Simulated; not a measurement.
# Pb3F: candidate structures

Which of 2 starting structures gives the lowest energy for Pb3F? Each is relaxed alike.

Method: DFT PBE, scalar-relativistic, plane waves, PAW.

1 further run of the same task is left out (it didn't finish).

### Step 1. Starting point

It takes space group Pm-3m (No. 221, cubic). The conventional cell has a = 4.654 Å, b = 4.654 Å, c = 4.654 Å, α = 90.00°, β = 90.00°, γ = 90.00°. Pb (site symmetry 4/mmm) has 8 Pb at 3.29 Å and 4 F at 3.29 Å as nearest neighbours. Around F (site symmetry m-3m) lie 12 Pb at 3.29 Å.

As a file:

```xyz
4
Lattice="4.6542 0.0000 0.0000 0.0000 4.6542 0.0000 0.0000 0.0000 4.6542" Properties=species:S:1:pos:R:3 pbc="T T T"
Pb    0.0000    2.3271    2.3271
Pb    2.3271    0.0000    2.3271
Pb    2.3271    2.3271    0.0000
F     0.0000    0.0000    0.0000
```

This is candidate A: Cu3Au (L1_2) type (Pm-3m, No. 221).

### Step 2. Quick check of gap, pressure and forces (candidate A)

The input, input.yaml:

```yaml
crystal:
  lattice:
    - [4.6542280241, 0.0, 0.0]
    - [0.0, 4.6542280241, 0.0]
    - [0.0, 0.0, 4.6542280241]
  atoms:
    - { symbol: Pb, position: [0.0, 0.5, 0.5] }
    - { symbol: Pb, position: [0.5, 0.0, 0.5] }
    - { symbol: Pb, position: [0.5, 0.5, 0.0] }
    - { symbol: F, position: [0.0, 0.0, 0.0] }
basis:
  ecutwfc: 420
kpoints:
  mp_grid: { grid: [4, 4, 4] }
hamiltonian:
  xc: pbe
scf:
  occupations: { method: gaussian, width: 0.1 }
  lower_state_search: "off"
output:
  forces: true
  stress: true
  eigenvalues: true
```

Launch:

```bash
dft run input.yaml --threads 1 --pin off --max-ram 2560MiB --backend cpu --events-out ev --progress --plain --runs-dir out
```

What it wrote, shortened:

```text
[...]
SCF converged after 6 iterations
Free energy (F): -36526.705952 eV
[...]
E sigma→0 (E₀):  -36526.698679 eV
Entropy (-TS):   -0.014545 eV (-3.636 meV/atom)
Fermi energy:    9.524061 eV
[...]
--- Forces (eV/Å), atoms counted from 1 ---
  atom   1  Pb     0.00000000    -0.00000000    -0.00000000
  atom   2  Pb    -0.00000000    -0.00000000     0.00000000
  atom   3  Pb     0.00000000     0.00000000     0.00000000
  atom   4  F     -0.00000000     0.00000000     0.00000000
[...]
--- Stress (GPa, compression-positive) ---
        2.210318       0.000000      -0.000000
        0.000000       2.210318      -0.000000
        0.000000      -0.000000       2.210318
  P = ⅓ Tr σ = 2.2103 GPa (22.103 kbar)
--- Band table (eV; the first three rows and the last of 10) ---
[...]
```

It took 1.5 s on 1 thread of Arm Neoverse V2, shared host; peak memory 0.32 GiB.

From the probe: pressure 2.2 GPa, largest force 0.00 eV/Å, gap on this mesh none (metal). By this gap the next run takes a mesh of 10×10×10.

(Part 1 of 4 ends here.)
